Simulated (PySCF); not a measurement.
# C₂H₇NSi₂: core binding energies at several levels of theory, part 3 of 4

PySCF 2.14.0. Atoms count from 0. The steps go on from the part before.

## (7) Core holes by ΔSCF: HF, X2C

Job settings and geometry (Å):

```
{"job": {"kind": "xps", "xc": "HF"}, "charge": 0, "multiplicity": 1}
N     -1.462618     2.328654    -0.153241
C     -1.565867     1.182390    -0.020722
C     -1.638815    -0.257761     0.110207
Si    -0.345982    -1.141029    -0.996697
Si     1.809708    -0.382006    -0.477025
H     -2.648596    -0.608246    -0.157874
H     -1.459621    -0.540350     1.160640
H     -0.482709    -2.607395    -0.735704
H     -0.685186    -0.871840    -2.426228
H      2.810458    -1.103025    -1.320964
H      1.908236     1.086709    -0.723701
H      2.092894    -0.662832     0.964514
```

Level: delta-SCF UKS HF, pcX-2 on the ionised atom, pcseg-1 elsewhere, spin-free X2C.

Standard output:

```text
ground state, core basis on atom 0 (N), 144 functions
  cycle   1  E = -713.11104535  |g| = 5.77e-01
  cycle   2  E = -713.17379514  |g| = 5.06e-01
  cycle   3  E = -713.22832314  |g| = 7.19e-02
  cycle   4  E = -713.23086918  |g| = 1.85e-02
  cycle   5  E = -713.23102998  |g| = 5.38e-03
  cycle   6  E = -713.23104469  |g| = 2.06e-03
  cycle   7  E = -713.23104618  |g| = 5.05e-04
  cycle   8  E = -713.23104629  |g| = 1.29e-04
  E(ground) = -713.23104629 Eh
hole in N 1s of atom 0
  cycle   1  E = -697.65238031  |g| = 1.82e+00
  cycle   2  E = -697.92994870  |g| = 1.21e+00
  cycle   3  E = -698.33507265  |g| = 2.09e-01
  cycle   4  E = -698.35181819  |g| = 5.43e-02
  cycle   5  E = -698.35379006  |g| = 2.55e-02
  cycle   6  E = -698.35557683  |g| = 1.91e-02
  cycle   7  E = -698.35753213  |g| = 1.24e-02
  cycle   8  E = -698.35835810  |g| = 4.45e-03
  cycle   9  E = -698.35840166  |g| = 1.29e-03
  cycle  10  E = -698.35840463  |g| = 6.84e-04
  cycle  11  E = -698.35840561  |g| = 3.98e-04
  E(ion) = -698.35840561 Eh   <S^2> = 0.9290   hole on atom = 1.000   binding energy = 404.705 eV
ground state, core basis on atom 1 (C), 144 functions
  cycle   1  E = -713.22410425  |g| = 3.37e-02
  cycle   2  E = -713.22420173  |g| = 1.95e-02
  cycle   3  E = -713.22427392  |g| = 6.30e-03
  cycle   4  E = -713.22428260  |g| = 3.97e-04
  E(ground) = -713.22428260 Eh
hole in C 1s of atom 1
  cycle   1  E = -701.94011983  |g| = 1.49e+00
  cycle   2  E = -702.13813810  |g| = 9.85e-01
  cycle   3  E = -702.43424655  |g| = 3.00e-01
  cycle   4  E = -702.46857849  |g| = 6.33e-02
  cycle   5  E = -702.47146939  |g| = 2.99e-02
  cycle   6  E = -702.47351930  |g| = 2.87e-02
  cycle   7  E = -702.47605585  |g| = 2.82e-02
  cycle   8  E = -702.48097273  |g| = 2.64e-02
  cycle   9  E = -702.47226149  |g| = 8.13e-02
  cycle  10  E = -702.48695548  |g| = 1.91e-02
  cycle  11  E = -702.48957299  |g| = 5.53e-03
  cycle  12  E = -702.48976704  |g| = 1.30e-03
  cycle  13  E = -702.48975878  |g| = 1.57e-03
  cycle  14  E = -702.48977147  |g| = 7.92e-05
  E(ion) = -702.48977147 Eh   <S^2> = 1.3452   hole on atom = 1.000   binding energy = 292.101 eV
ground state, core basis on atom 2 (C), 144 functions
  cycle   1  E = -713.21914995  |g| = 2.75e-02
  cycle   2  E = -713.21923685  |g| = 4.70e-03
  cycle   3  E = -713.21924285  |g| = 1.86e-03
  cycle   4  E = -713.21924379  |g| = 3.61e-04
  E(ground) = -713.21924379 Eh
hole in C 1s of atom 2
  cycle   1  E = -701.93499597  |g| = 1.50e+00
  cycle   2  E = -702.26692845  |g| = 8.04e-01
  cycle   3  E = -702.48302339  |g| = 1.72e-01
  cycle   4  E = -702.49306389  |g| = 7.95e-02
  cycle   5  E = -702.49592605  |g| = 1.69e-02
  cycle   6  E = -702.49633496  |g| = 9.34e-03
  cycle   7  E = -702.49654050  |g| = 4.06e-03
  cycle   8  E = -702.49658709  |g| = 2.31e-03
  cycle   9  E = -702.49660553  |g| = 2.06e-03
  cycle  10  E = -702.49662859  |g| = 1.92e-03
  cycle  11  E = -702.49669637  |g| = 1.46e-03
  cycle  12  E = -702.49676925  |g| = 6.14e-04
  cycle  13  E = -702.49677282  |g| = 3.56e-04
  E(ion) = -702.49677282 Eh   <S^2> = 0.8029   hole on atom = 1.000   binding energy = 291.773 eV
ground state, core basis on atom 3 (Si), 155 functions
  cycle   1  E = -713.28404021  |g| = 7.23e-02
  cycle   2  E = -713.28421556  |g| = 8.19e-03
  cycle   3  E = -713.28422519  |g| = 4.94e-03
  cycle   4  E = -713.28423074  |g| = 1.35e-03
  cycle   5  E = -713.28423126  |g| = 3.35e-04
  E(ground) = -713.28423126 Eh
hole in Si 1s of atom 3
  cycle   1  E = -644.32229483  |g| = 4.32e+00
  cycle   2  E = -645.27327420  |g| = 1.02e+00
  cycle   3  E = -645.38417860  |g| = 9.94e-02
  cycle   4  E = -645.38699285  |g| = 4.18e-02
  cycle   5  E = -645.38772432  |g| = 1.17e-02
  cycle   6  E = -645.38781123  |g| = 3.73e-03
  cycle   7  E = -645.38783658  |g| = 1.97e-03
  cycle   8  E = -645.38784855  |g| = 9.95e-04
  cycle   9  E = -645.38785200  |g| = 4.94e-04
  E(ion) = -645.38785200 Eh   <S^2> = 0.7552   hole on atom = 1.000   binding energy = 1847.555 eV
hole in Si 2p of atom 3
  cycle   1  E = -709.03354940  |g| = 1.21e+00
  cycle   2  E = -709.32797456  |g| = 4.17e-01
  cycle   3  E = -709.36432086  |g| = 4.57e-02
  cycle   4  E = -709.36508496  |g| = 3.29e-02
  cycle   5  E = -709.36561499  |g| = 8.46e-03
  cycle   6  E = -709.36571790  |g| = 4.41e-03
  cycle   7  E = -709.36576954  |g| = 2.04e-03
  cycle   8  E = -709.36578322  |g| = 7.36e-04
  cycle   9  E = -709.36578462  |g| = 3.53e-04
  E(ion) = -709.36578462 Eh   <S^2> = 0.7627   hole on atom = 1.002   binding energy = 106.626 eV
  2p3/2 = 106.431 eV   2p1/2 = 107.025 eV
ground state, core basis on atom 4 (Si), 155 functions
  cycle   1  E = -713.28225005  |g| = 7.16e-02
  cycle   2  E = -713.28240175  |g| = 5.69e-03
  cycle   3  E = -713.28240898  |g| = 1.35e-03
  cycle   4  E = -713.28240971  |g| = 7.17e-04
  cycle   5  E = -713.28240987  |g| = 2.83e-04
  E(ground) = -713.28240987 Eh
hole in Si 1s of atom 4
  cycle   1  E = -644.33413126  |g| = 4.32e+00
  cycle   2  E = -645.29502384  |g| = 1.01e+00
  cycle   3  E = -645.39171774  |g| = 7.52e-02
  cycle   4  E = -645.39306397  |g| = 1.39e-02
  cycle   5  E = -645.39316503  |g| = 7.19e-03
  cycle   6  E = -645.39320256  |g| = 3.47e-03
  cycle   7  E = -645.39321982  |g| = 1.81e-03
  cycle   8  E = -645.39322919  |g| = 9.05e-04
  cycle   9  E = -645.39323198  |g| = 3.23e-04
  E(ion) = -645.39323198 Eh   <S^2> = 0.7552   hole on atom = 1.000   binding energy = 1847.359 eV
hole in Si 2p of atom 4
  cycle   1  E = -709.04463574  |g| = 1.20e+00
  cycle   2  E = -709.34367027  |g| = 3.93e-01
  cycle   3  E = -709.36992832  |g| = 2.71e-02
  cycle   4  E = -709.37044078  |g| = 1.28e-02
  cycle   5  E = -709.37057097  |g| = 7.44e-03
  cycle   6  E = -709.37064148  |g| = 3.79e-03
  cycle   7  E = -709.37067439  |g| = 1.75e-03
  cycle   8  E = -709.37068348  |g| = 7.25e-04
  cycle   9  E = -709.37068491  |g| = 2.85e-04
  E(ion) = -709.37068491 Eh   <S^2> = 0.7629   hole on atom = 1.002   binding energy = 106.443 eV
  2p3/2 = 106.241 eV   2p1/2 = 106.835 eV
```

Run time: 56 s. Hardware: 1 thread of Arm Neoverse N1, shared host; peak memory 0.65 GiB.

The holes in one table. −ε is the ground-state orbital energy:

```
       hole  stands for                           environment  ΔSCF (eV; 2p as the shell's mean)  −ε (eV)   ⟨S²⟩
  N1s on N0          N0                      nitrile nitrogen                  404.71 (doubtful)    423.9  0.929
  C1s on C1          C1                        nitrile carbon                  292.10 (doubtful)    307.1  1.345
  C1s on C2          C2  sp3 CH2 bonded to Si, α to a nitrile                             291.77    307.1  0.803
Si1s on Si3         Si3          silicon bonded to C, Si, 2 H                            1847.55   1876.5  0.755
Si2p on Si3         Si3          silicon bonded to C, Si, 2 H                             106.63    115.7  0.763
Si1s on Si4         Si4             silicon bonded to Si, 3 H                            1847.36   1876.2  0.755
Si2p on Si4         Si4             silicon bonded to Si, 3 H                             106.44    115.3  0.763
```

Doubtful: the ion did not converge, its hole moved, or its ⟨S²⟩ is well above 0.75.

With the spin-orbit splitting: Si3 2p3/2 106.43, 2p1/2 107.02 eV; Si4 2p3/2 106.24, 2p1/2 106.84 eV. The table gives each 2p level as the mean over the whole 2p shell (two parts 2p3/2, one part 2p1/2), which differs a little from the single hole in the log.

## (8) Core-electron binding energies: SCAN, X2C

Settings changed since step 7:

```diff
@@ -1,2 +1,2 @@
-{"job": {"kind": "xps", "xc": "HF"}, "charge": 0, "multiplicity": 1}
+{"job": {"kind": "xps", "basis": "pcX-1"}, "charge": 0, "multiplicity": 1}
 N     -1.462618     2.328654    -0.153241
```

With the program's defaults for keys left out, this is: delta-SCF UKS SCAN, pcX-1 on the ionised atom, pcseg-1 elsewhere, spin-free X2C.

Standard output:

```text
ground state, core basis on atom 0 (N), 123 functions
  cycle   1  E = -715.12991637  |g| = 4.22e-01
  cycle   2  E = -714.95371254  |g| = 9.65e-01
  cycle   3  E = -715.16570856  |g| = 2.08e-01
  cycle   4  E = -715.17602114  |g| = 3.61e-02
  cycle   5  E = -715.17636390  |g| = 1.13e-02
  cycle   6  E = -715.17639182  |g| = 3.72e-03
  cycle   7  E = -715.17639784  |g| = 9.45e-04
  cycle   8  E = -715.17639811  |g| = 2.10e-04
  E(ground) = -715.24300215 Eh
hole in N 1s of atom 0
  cycle   1  E = -699.59821158  |g| = 1.84e+00
  cycle   2  E = -696.67165791  |g| = 2.57e+00
  cycle   3  E = -699.94546532  |g| = 7.05e-01
  cycle   4  E = -700.16737228  |g| = 5.57e-01
  cycle   5  E = -700.26489655  |g| = 2.75e-01
  cycle   6  E = -700.29382017  |g| = 4.62e-02
  cycle   7  E = -700.29534450  |g| = 1.68e-02
  cycle   8  E = -700.29557367  |g| = 8.11e-03
  cycle   9  E = -700.29566246  |g| = 4.78e-03
  cycle  10  E = -700.29570002  |g| = 2.03e-03
  cycle  11  E = -700.29570714  |g| = 7.67e-04
  cycle  12  E = -700.29570766  |g| = 2.12e-04
  E(ion) = -700.36230081 Eh   <S^2> = 0.8047   hole on atom = 1.000   binding energy = 404.925 eV
ground state, core basis on atom 1 (C), 123 functions
  cycle   1  E = -715.17207798  |g| = 7.51e-02
  cycle   2  E = -715.16235341  |g| = 2.20e-01
  cycle   3  E = -715.17323529  |g| = 1.09e-02
  cycle   4  E = -715.17325919  |g| = 5.01e-03
  cycle   5  E = -715.17326587  |g| = 6.87e-04
  cycle   6  E = -715.17326531  |g| = 1.87e-04
  E(ground) = -715.24330348 Eh
hole in C 1s of atom 1
  cycle   1  E = -703.89087711  |g| = 1.50e+00
  cycle   2  E = -698.46012978  |g| = 2.61e+00
  cycle   3  E = -699.95230813  |g| = 1.74e+00
  cycle   4  E = -704.03115202  |g| = 9.58e-01
  cycle   5  E = -704.39552347  |g| = 2.19e-01
  cycle   6  E = -704.42443123  |g| = 1.11e-01
  cycle   7  E = -704.43101091  |g| = 3.72e-02
  cycle   8  E = -704.43177788  |g| = 1.27e-02
  cycle   9  E = -704.43193644  |g| = 5.27e-03
  cycle  10  E = -704.43200368  |g| = 3.56e-03
  cycle  11  E = -704.43205327  |g| = 1.78e-03
  cycle  12  E = -704.43206404  |g| = 6.98e-04
  cycle  13  E = -704.43206390  |g| = 3.66e-04
  E(ion) = -704.49994374 Eh   <S^2> = 0.8174   hole on atom = 1.000   binding energy = 292.342 eV
ground state, core basis on atom 2 (C), 123 functions
  cycle   1  E = -715.17369930  |g| = 5.29e-02
  cycle   2  E = -715.17144743  |g| = 1.12e-01
  cycle   3  E = -715.17410036  |g| = 2.92e-02
  cycle   4  E = -715.17430105  |g| = 4.39e-03
  cycle   5  E = -715.17430630  |g| = 1.12e-03
  cycle   6  E = -715.17430602  |g| = 1.65e-04
  E(ground) = -715.24246301 Eh
hole in C 1s of atom 2
  cycle   1  E = -703.87927596  |g| = 1.51e+00
  cycle   2  E = -702.66968093  |g| = 2.12e+00
  cycle   3  E = -704.03896903  |g| = 9.35e-01
  cycle   4  E = -704.30742200  |g| = 5.55e-01
  cycle   5  E = -704.44540670  |g| = 8.84e-02
  cycle   6  E = -704.44876262  |g| = 1.97e-02
  cycle   7  E = -704.44898139  |g| = 5.16e-03
  cycle   8  E = -704.44900658  |g| = 2.16e-03
  cycle   9  E = -704.44901337  |g| = 1.25e-03
  cycle  10  E = -704.44901667  |g| = 6.19e-04
  cycle  11  E = -704.44901784  |g| = 3.03e-04
  E(ion) = -704.51556867 Eh   <S^2> = 0.7683   hole on atom = 1.000   binding energy = 291.894 eV
ground state, core basis on atom 3 (Si), 135 functions
  cycle   1  E = -715.27066076  |g| = 1.82e-01
  cycle   2  E = -715.27025829  |g| = 5.86e-02
  cycle   3  E = -715.26859823  |g| = 1.00e-01
  cycle   4  E = -715.27084114  |g| = 3.00e-02
  cycle   5  E = -715.27104395  |g| = 4.34e-03
  cycle   6  E = -715.27105013  |g| = 2.17e-04
  E(ground) = -715.29709402 Eh
hole in Si 1s of atom 3
  cycle   1  E = -646.32485400  |g| = 4.35e+00
  cycle   2  E = -646.34340077  |g| = 2.14e+00
  cycle   3  E = -646.76025196  |g| = 1.03e+00
  cycle   4  E = -647.11910792  |g| = 7.46e-01
  cycle   5  E = -647.34883395  |g| = 3.00e-01
  cycle   6  E = -647.39538174  |g| = 3.23e-02
  cycle   7  E = -647.39595273  |g| = 1.31e-02
  cycle   8  E = -647.39603792  |g| = 5.05e-03
  cycle   9  E = -647.39605344  |g| = 1.11e-03
  cycle  10  E = -647.39605347  |g| = 3.54e-04
  E(ion) = -647.43020189 Eh   <S^2> = 0.7524   hole on atom = 1.000   binding energy = 1846.752 eV
hole in Si 2p of atom 3
  cycle   1  E = -710.98064276  |g| = 1.23e+00
  cycle   2  E = -710.75994308  |g| = 1.15e+00
  cycle   3  E = -711.19113554  |g| = 4.80e-01
  cycle   4  E = -711.26966219  |g| = 3.10e-01
  cycle   5  E = -711.31111714  |g| = 7.27e-02
  cycle   6  E = -711.31422537  |g| = 1.05e-02
  cycle   7  E = -711.31428242  |g| = 4.74e-03
  cycle   8  E = -711.31429605  |g| = 1.29e-03
  cycle   9  E = -711.31429596  |g| = 4.53e-04
  E(ion) = -711.35186184 Eh   <S^2> = 0.7524   hole on atom = 1.002   binding energy = 107.355 eV
  2p3/2 = 107.132 eV   2p1/2 = 107.752 eV
ground state, core basis on atom 4 (Si), 135 functions
  cycle   1  E = -715.26986715  |g| = 1.81e-01
  cycle   2  E = -715.26986409  |g| = 4.07e-02
  cycle   3  E = -715.26937590  |g| = 5.88e-02
  cycle   4  E = -715.27014171  |g| = 2.72e-02
  cycle   5  E = -715.27031309  |g| = 3.24e-03
  cycle   6  E = -715.27031743  |g| = 2.54e-04
  E(ground) = -715.29644915 Eh
hole in Si 1s of atom 4
  cycle   1  E = -646.33773712  |g| = 4.35e+00
  cycle   2  E = -646.60590380  |g| = 2.02e+00
  cycle   3  E = -647.17241759  |g| = 5.99e-01
  cycle   4  E = -647.36186705  |g| = 2.64e-01
  cycle   5  E = -647.37868202  |g| = 2.25e-01
  cycle   6  E = -647.40147602  |g| = 4.09e-02
  cycle   7  E = -647.40215793  |g| = 1.76e-02
  cycle   8  E = -647.40232435  |g| = 2.95e-03
  cycle   9  E = -647.40232894  |g| = 1.07e-03
  cycle  10  E = -647.40232941  |g| = 1.70e-04
  E(ion) = -647.43670546 Eh   <S^2> = 0.7524   hole on atom = 1.000   binding energy = 1846.558 eV
hole in Si 2p of atom 4
  cycle   1  E = -710.99308172  |g| = 1.22e+00
  cycle   2  E = -710.94279084  |g| = 1.00e+00
  cycle   3  E = -711.29661676  |g| = 1.85e-01
  cycle   4  E = -711.31256595  |g| = 1.29e-01
  cycle   5  E = -711.31622042  |g| = 9.28e-02
  cycle   6  E = -711.32036847  |g| = 1.53e-02
  cycle   7  E = -711.32049133  |g| = 3.22e-03
  cycle   8  E = -711.32049570  |g| = 8.41e-04
  cycle   9  E = -711.32049766  |g| = 2.32e-04
  E(ion) = -711.35848329 Eh   <S^2> = 0.7522   hole on atom = 1.002   binding energy = 107.158 eV
  2p3/2 = 106.956 eV   2p1/2 = 107.576 eV
```

Wall time 58 s (1 thread of Arm Neoverse N1, shared host); peak memory 0.51 GiB.

The holes in one table. −ε is the ground-state orbital energy:

```
       hole  stands for                           environment  ΔSCF (eV; 2p as the shell's mean)  −ε (eV)   ⟨S²⟩
  N1s on N0          N0                      nitrile nitrogen                             404.92    385.7  0.805
  C1s on C1          C1                        nitrile carbon                             292.34    274.6  0.817
  C1s on C2          C2  sp3 CH2 bonded to Si, α to a nitrile                             291.89    275.0  0.768
Si1s on Si3         Si3          silicon bonded to C, Si, 2 H                            1846.75   1793.9  0.752
Si2p on Si3         Si3          silicon bonded to C, Si, 2 H                             107.34     96.8  0.752
Si1s on Si4         Si4             silicon bonded to Si, 3 H                            1846.56   1793.6  0.752
Si2p on Si4         Si4             silicon bonded to Si, 3 H                             107.16     96.5  0.752
```

With the spin-orbit splitting: Si3 2p3/2 107.13, 2p1/2 107.75 eV; Si4 2p3/2 106.96, 2p1/2 107.58 eV. The table gives each 2p level as the mean over the whole 2p shell (two parts 2p3/2, one part 2p1/2), which differs a little from the single hole in the log.

[end of part 3 of 4]
